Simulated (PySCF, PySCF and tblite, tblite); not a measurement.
# C4H10O3Si: telling isomers apart by computed NMR

Can the signals of one isomer of C4H10O3Si be assigned among several candidates?

Computed with tblite 0.8.0 (tight binding) and PySCF 2.14.0 (DFT, with response routines of our own); each step states its level. Atoms count from 0 throughout.

## (1) The molecule as given

18 atoms, charge 0, multiplicity 1; geometry from: MMFF94s geometry. This is the first candidate.

Bonds of the start (Å): C0–C1 1.51, C0–H10 1.10, C0–H8 1.10, C0–H9 1.10, C1–C2 1.54, C1–C7 1.55, C1–H11 1.09, C2–H12 1.10, C2–H13 1.09, C2–O3 1.42, C7–H16 1.10, C7–H17 1.11, O3–Si4 1.67, O5–H15 0.97, O6–C7 1.42, Si4–H14 1.47, Si4–O5 1.64, Si4–O6 1.65.

## (2) GFN2-xTB relaxation, isomer A, conformer 1

What the job is given:

```
{"job": {"xc": "GFN2-xTB", "basis": "xTB", "kind": "relax"}, "charge": 0, "multiplicity": 1}
C     -2.305500     0.081400     0.064000
C     -0.906800    -0.182500    -0.451500
C     -0.078200     1.112500    -0.521000
O      1.225100     0.924500    -1.053400
Si     2.150500    -0.259400    -0.319200
O      2.760300     0.341100     1.080600
O      1.127700    -1.518100    -0.014500
C     -0.170400    -1.192100     0.469300
H     -2.893500    -0.844300     0.100900
H     -2.304300     0.513100     1.076500
H     -2.838500     0.783300    -0.597100
H     -0.960000    -0.619800    -1.449400
H     -0.597400     1.821700    -1.186200
H     -0.017500     1.608800     0.452500
H      3.254200    -0.656200    -1.212400
H      3.403100     1.059700     0.978400
H     -0.110000    -0.828900     1.502800
H     -0.747500    -2.138600     0.498400
```

The run is started by

```sh
$ OMP_NUM_THREADS=1 python ens_run.py task.json out
```

This one command runs the whole study; its stages follow in the order run.

Standard output:

```text
step      E/eV     max force
  0    -754.79522    1.066
  1    -754.85411    0.597
  2    -754.87735    0.417
  3    -754.89388    0.315
  4    -754.90359    0.323
  5    -754.91535    0.313
  6    -754.92494    0.264
  7    -754.93273    0.205
  8    -754.93926    0.217
  9    -754.94643    0.217
 10    -754.95327    0.218
 11    -754.95850    0.160
 12    -754.96150    0.122
 13    -754.96319    0.115
 14    -754.96460    0.111
 15    -754.96611    0.105
 16    -754.96774    0.096
 17    -754.96944    0.088
 18    -754.97115    0.095
 19    -754.97304    0.111
 20    -754.97549    0.123
 21    -754.97902    0.149
 22    -754.98323    0.160
 23    -754.98668    0.171
 24    -754.98937    0.116
 25    -754.99202    0.123
 26    -754.99450    0.181
 27    -754.99682    0.198
 28    -754.99981    0.168
 29    -755.00434    0.253
 30    -755.00782    0.226
 31    -755.01283    0.206
 32    -755.01761    0.150
 33    -755.01984    0.370
 34    -755.02676    0.165
 35    -755.03241    0.162
 36    -755.03835    0.174
 37    -755.04091    0.173
 38    -755.04406    0.158
 39    -755.04833    0.149
 40    -755.05123    0.159
 41    -755.05456    0.174
 42    -755.05597    0.200
 43    -755.05974    0.127
 44    -755.06169    0.097
 45    -755.06410    0.125
 46    -755.06583    0.159
 47    -755.06849    0.183
 48    -755.07124    0.132
 49    -755.07297    0.113
 50    -755.07469    0.108
 51    -755.07688    0.107
 52    -755.07899    0.109
 53    -755.08009    0.100
 54    -755.08157    0.094
 55    -755.08363    0.123
 56    -755.08567    0.114
 57    -755.08765    0.113
 58    -755.08977    0.089
 59    -755.09192    0.095
 60    -755.09416    0.121
 61    -755.09563    0.249
 62    -755.09781    0.106
 63    -755.09946    0.084
 64    -755.10185    0.139
 65    -755.10263    0.102
 66    -755.10379    0.091
 67    -755.10434    0.057
 68    -755.10492    0.062
 69    -755.10559    0.080
 70    -755.10632    0.053
 71    -755.10725    0.070
 72    -755.10805    0.067
 73    -755.10882    0.058
 74    -755.10945    0.055
 75    -755.11006    0.055
 76    -755.11067    0.059
 77    -755.11129    0.088
 78    -755.11185    0.065
 79    -755.11250    0.060
 80    -755.11343    0.065
 81    -755.11412    0.050
 82    -755.11477    0.059
 83    -755.11520    0.062
 84    -755.11564    0.057
 85    -755.11616    0.057
 86    -755.11671    0.050
 87    -755.11708    0.050
 88    -755.11724    0.074
 89    -755.11745    0.027
 90    -755.11745    0.027
 91    -755.11752    0.025
 92    -755.11778    0.034
 93    -755.11786    0.023
 94    -755.11795    0.020
 95    -755.11798    0.017
 96    -755.11803    0.016
 97    -755.11807    0.018
 98    -755.11812    0.015
 99    -755.11815    0.015
100    -755.11819    0.019
101    -755.11823    0.021
102    -755.11827    0.019
103    -755.11831    0.016
104    -755.11834    0.017
105    -755.11837    0.014
106    -755.11840    0.016
107    -755.11844    0.017
108    -755.11848    0.012
109    -755.11851    0.014
110    -755.11854    0.014
111    -755.11857    0.015
112    -755.11860    0.013
113    -755.11863    0.015
114    -755.11866    0.014
115    -755.11869    0.017
116    -755.11873    0.021
117    -755.11876    0.017
118    -755.11879    0.012
119    -755.11881    0.014
120    -755.11884    0.012
121    -755.11885    0.010
122    -755.11886    0.009
123    -755.11887    0.006
124    -755.11888    0.006
125    -755.11888    0.005
126    -755.11889    0.005
127    -755.11889    0.005
128    -755.11889    0.007
129    -755.11890    0.007
130    -755.11890    0.005
131    -755.11890    0.004
```

Hardware: 1 thread of Arm Neoverse V1, shared host.

The energy fell by 0.324 eV, and the atoms moved 0.54 Å (root mean square).

**GFN2-xTB relaxation, isomer A, conformer 2**

What the job is given:

```
{"job": {"xc": "GFN2-xTB", "basis": "xTB", "kind": "relax"}, "charge": 0, "multiplicity": 1}
C     -1.775700     0.680400     0.129000
C     -0.996100    -0.588300    -0.179100
C     -0.090300    -0.417700    -1.408800
O      0.941900     0.549300    -1.237800
Si     1.935200     0.323600     0.090700
O      2.704700     1.736100     0.429300
O      0.916100    -0.072200     1.326300
C     -0.119400    -0.999800     1.040300
H     -2.413900     0.945800    -0.721100
H     -2.441400     0.533300     1.000900
H     -1.137900     1.536200     0.341300
H     -1.715500    -1.398400    -0.368900
H      0.333600    -1.374700    -1.702200
H     -0.704200    -0.075700    -2.261300
H      2.885800    -0.764700    -0.169400
H      2.110600     2.480400     0.616900
H     -0.752000    -1.082200     1.934800
H      0.309800    -2.005100     0.873500
```

Standard output:

```text
step      E/eV     max force
  0    -754.95773    1.113
  1    -755.02730    0.658
  2    -755.05991    0.468
  3    -755.07558    0.329
  4    -755.08615    0.268
  5    -755.09121    0.203
  6    -755.09535    0.158
  7    -755.09775    0.116
  8    -755.09965    0.122
  9    -755.10175    0.131
 10    -755.10435    0.150
 11    -755.10701    0.153
 12    -755.10902    0.089
 13    -755.11026    0.069
 14    -755.11118    0.086
 15    -755.11199    0.084
 16    -755.11269    0.059
 17    -755.11322    0.055
 18    -755.11357    0.051
 19    -755.11380    0.039
 20    -755.11380    0.039
 21    -755.11390    0.036
 22    -755.11413    0.030
 23    -755.11426    0.035
 24    -755.11459    0.040
 25    -755.11489    0.037
 26    -755.11522    0.034
 27    -755.11551    0.037
 28    -755.11585    0.044
 29    -755.11632    0.055
 30    -755.11696    0.066
 31    -755.11763    0.068
 32    -755.11818    0.052
 33    -755.11856    0.050
 34    -755.11890    0.051
 35    -755.11928    0.051
 36    -755.11968    0.054
 37    -755.12006    0.042
 38    -755.12038    0.041
 39    -755.12067    0.033
 40    -755.12091    0.036
 41    -755.12110    0.034
 42    -755.12123    0.033
 43    -755.12135    0.033
 44    -755.12148    0.030
 45    -755.12164    0.031
 46    -755.12181    0.031
 47    -755.12192    0.023
 48    -755.12198    0.018
 49    -755.12202    0.016
 50    -755.12205    0.014
 51    -755.12207    0.009
 52    -755.12208    0.006
 53    -755.12208    0.005
 54    -755.12209    0.007
 55    -755.12210    0.009
 56    -755.12211    0.009
 57    -755.12212    0.006
 58    -755.12213    0.007
 59    -755.12213    0.007
 60    -755.12214    0.006
 61    -755.12215    0.006
 62    -755.12215    0.004
 63    -755.12215    0.005
 64    -755.12216    0.004
```

Gain 0.164 eV; displacement 0.12 Å root mean square.

## (3) Shieldings, isomer A, conformer 1: PBE0/pcSseg-1

What the job is given:

```
{"job": {"xc": "PBE0", "basis": "pcSseg-1", "kind": "nmr", "pop": true}, "charge": 0, "multiplicity": 1}
C     -2.313643    -0.063282    -0.194151
C     -0.801323    -0.148103    -0.362880
C     -0.170938     1.243788    -0.325219
O      1.222341     1.227073    -0.481121
Si     2.080165    -0.154519    -0.348882
O      3.548681     0.115462     0.249563
O      1.212091    -1.144862     0.614203
C     -0.181588    -1.032648     0.718718
H     -2.757188    -1.054580    -0.241864
H     -2.565137     0.380292     0.766798
H     -2.749633     0.548488    -0.979902
H     -0.558302    -0.594461    -1.332922
H     -0.584366     1.862838    -1.130681
H     -0.403933     1.727008     0.632898
H      2.360437    -0.752224    -1.640038
H      3.671664     0.514756     1.107902
H     -0.419444    -0.623486     1.709523
H     -0.598643    -2.045222     0.656622
```

Standard output:

```text
coarse grid: 15432 points
cycle   1  E = -672.8467586156  dE =  1.291e+00  |g| = 1.076e+00  |ddm| = 3.781e+00
cycle   2  E = -672.6501822289  dE =  1.966e-01  |g| = 1.509e+00  |ddm| = 1.847e+00
cycle   3  E = -673.0475783129  dE = -3.974e-01  |g| = 9.049e-02  |ddm| = 1.192e+00
cycle   4  E = -673.0489461920  dE = -1.368e-03  |g| = 4.166e-02  |ddm| = 9.695e-02
cycle   5  E = -673.0493618506  dE = -4.157e-04  |g| = 8.243e-03  |ddm| = 4.134e-02
cycle   6  E = -673.0493734605  dE = -1.161e-05  |g| = 3.387e-03  |ddm| = 7.393e-03
cycle   7  E = -673.0493753961  dE = -1.936e-06  |g| = 5.589e-04  |ddm| = 2.400e-03
final grid: 144104 points
cycle   8  E = -673.1282293502  dE = -3.885e-05  |g| = 1.264e-02  |ddm| = 2.997e-02
cycle   9  E = -673.1282010777  dE =  2.827e-05  |g| = 1.773e-02  |ddm| = 2.025e-02
cycle  10  E = -673.1282598676  dE = -5.879e-05  |g| = 1.066e-03  |ddm| = 1.237e-02
cycle  11  E = -673.1282600984  dE = -2.308e-07  |g| = 2.305e-04  |ddm| = 1.049e-03
cycle  12  E = -673.1282601082  dE = -9.800e-09  |g| = 8.685e-05  |ddm| = 2.443e-04
cycle  13  E = -673.1282601094  dE = -1.176e-09  |g| = 3.018e-05  |ddm| = 6.929e-05
cycle  14  E = -673.1282601095  dE = -1.655e-10  |g| = 5.188e-06  |ddm| = 2.433e-05
converged SCF energy = -673.1282601095

GIAO shielding tensors (ppm)
atom      isotropic    diamagn.    paramagn.     s11        s22        s33       span
  0 C      173.059     245.758     -72.699    162.410    164.627    192.139     29.729
  1 C      148.428     255.557    -107.129    141.335    143.444    160.505     19.171
  2 C      111.731     244.370    -132.639     85.406    101.230    148.558     63.152
  3 O      274.648     397.697    -123.049    225.990    275.027    322.929     96.939
  4 Si     412.547     881.048    -468.501    396.199    405.141    436.301     40.102
  5 O      279.475     386.382    -106.907    244.274    270.498    323.653     79.379
  6 O      274.776     397.718    -122.942    225.929    275.330    323.068     97.139
  7 C      111.719     244.339    -132.620     85.424    101.238    148.495     63.071
  8 H       30.815      29.208       1.607     26.208     28.325     37.913     11.706
  9 H       31.323      30.033       1.289     27.051     29.436     37.481     10.430
 10 H       30.813      29.196       1.617     26.206     28.321     37.912     11.705
 11 H       29.832      34.849      -5.017     26.190     29.797     33.509      7.319
 12 H       27.323      30.681      -3.358     21.930     28.234     31.804      9.873
 13 H       27.693      31.741      -4.048     22.910     28.088     32.081      9.170
 14 H       27.429      30.201      -2.772     23.190     25.392     33.707     10.516
 15 H       29.514      31.645      -2.131     21.726     23.749     43.067     21.341
 16 H       27.696      31.747      -4.051     22.900     28.096     32.091      9.191
 17 H       27.316      30.703      -3.386     21.929     28.218     31.802      9.873
```

Wall time 36 s (1 thread of Arm Neoverse V1, shared host); peak memory 0.87 GiB.

This run: HOMO -7.98 eV, LUMO 1.19 eV; dipole 3.14 D.

The fields below are evaluated on a grid from the run's orbitals.

Frontier orbitals at PBE0/pcSseg-1, with the share of their density that lies nearest to each atom:

```
orbital  energy (eV)                                                    lies on
   HOMO        -7.98            O3, O6 about 30 % each; H12, H17 about 9 % each
   LUMO         1.19  H8, H10, H11 about 13 % each; H9, H12, H17 about 9 % each
```

ELF in a plane through or near 8 of the atoms.

Values, 10 rows by 14 columns:
```
0.00 0.00 0.00 0.00 0.00 0.00 0.00 0.00 0.00 0.00 0.00 0.00 0.00 0.00
0.00 0.00 0.00 0.00 0.00 0.00 0.00 0.03 0.01 0.00 0.00 0.00 0.00 0.00
0.00 0.00 0.00 0.00 0.04 0.42 0.03 0.95 0.97 0.01 0.00 0.00 0.00 0.00
0.00 0.00 0.07 0.16 0.09 0.87 0.72 0.64 0.57 0.08 0.88 0.06 0.00 0.00
0.00 0.00 0.62 0.83 0.25 0.83 0.64 0.68 0.40 0.60 0.91 0.16 0.00 0.00
0.00 0.02 0.76 0.51 0.27 0.12 0.08 0.72 0.67 0.16 0.57 0.05 0.00 0.00
0.00 0.00 0.38 0.56 0.10 0.73 0.83 0.47 0.18 0.46 0.96 0.17 0.00 0.00
0.00 0.00 0.00 0.00 0.13 0.77 0.15 0.97 0.96 0.01 0.07 0.00 0.00 0.00
0.00 0.00 0.00 0.00 0.00 0.01 0.00 0.54 0.43 0.00 0.00 0.00 0.00 0.00
0.00 0.00 0.00 0.00 0.00 0.00 0.00 0.00 0.00 0.00 0.00 0.00 0.00 0.00
```
The map spans 12.7 Å across and 9.5 Å up, centred on the molecule. Atoms in the plane (x, y in Å): C0 (2.3, 0.0), C2 (0.2, -1.3), O3 (-1.2, -1.3), O5 (-3.6, 0.0), O6 (-1.2, 1.3), C7 (0.2, 1.3), H12 (0.6, -2.1), H17 (0.6, 2.1).

log10 of the density (e/Å³) in the same plane.

Ten even steps from ' ' (-4.0) to '@' (2.2):
```
                                                        
                                                        
                        ....::::....                    
                  ..::::::--------::..                  
              ..::--========++++==--::....              
          ....::--==++++++++****++==--::::::..          
      ..::------==++**##********++========--::..        
    ..----========**##@@##**%%**++==++++++==--::        
    ..--==++**++++++**##********++++******==--::..      
    ::==++##%%##******++++++********####**==--::..      
    ::==++##%%##******++++++********####**==--::..      
    ..--==++**++++++**##********++++******==--::..      
    ..--==========**##@@##**%%**++==++++++==--::        
      ..::------==++**##********++========--::..        
          ....::--==++++++++****++==--::::::..          
              ..::--========++++==--::....              
                  ..::::::--------::..                  
                        ....::::....                    
                                                        
                                                        
```
The map spans 12.7 Å across and 9.5 Å up, centred on the molecule. Atoms in the plane (x, y in Å): C0 (2.3, 0.0), C2 (0.2, -1.3), O3 (-1.2, -1.3), O5 (-3.6, 0.0), O6 (-1.2, 1.3), C7 (0.2, 1.3), H12 (0.6, -2.1), H17 (0.6, 2.1).

On the surface of density 0.002 e/bohr³ the electrostatic potential runs from -1.45 V near O5 to 2.13 V near H15.

(Continued in part 2 of 4.)
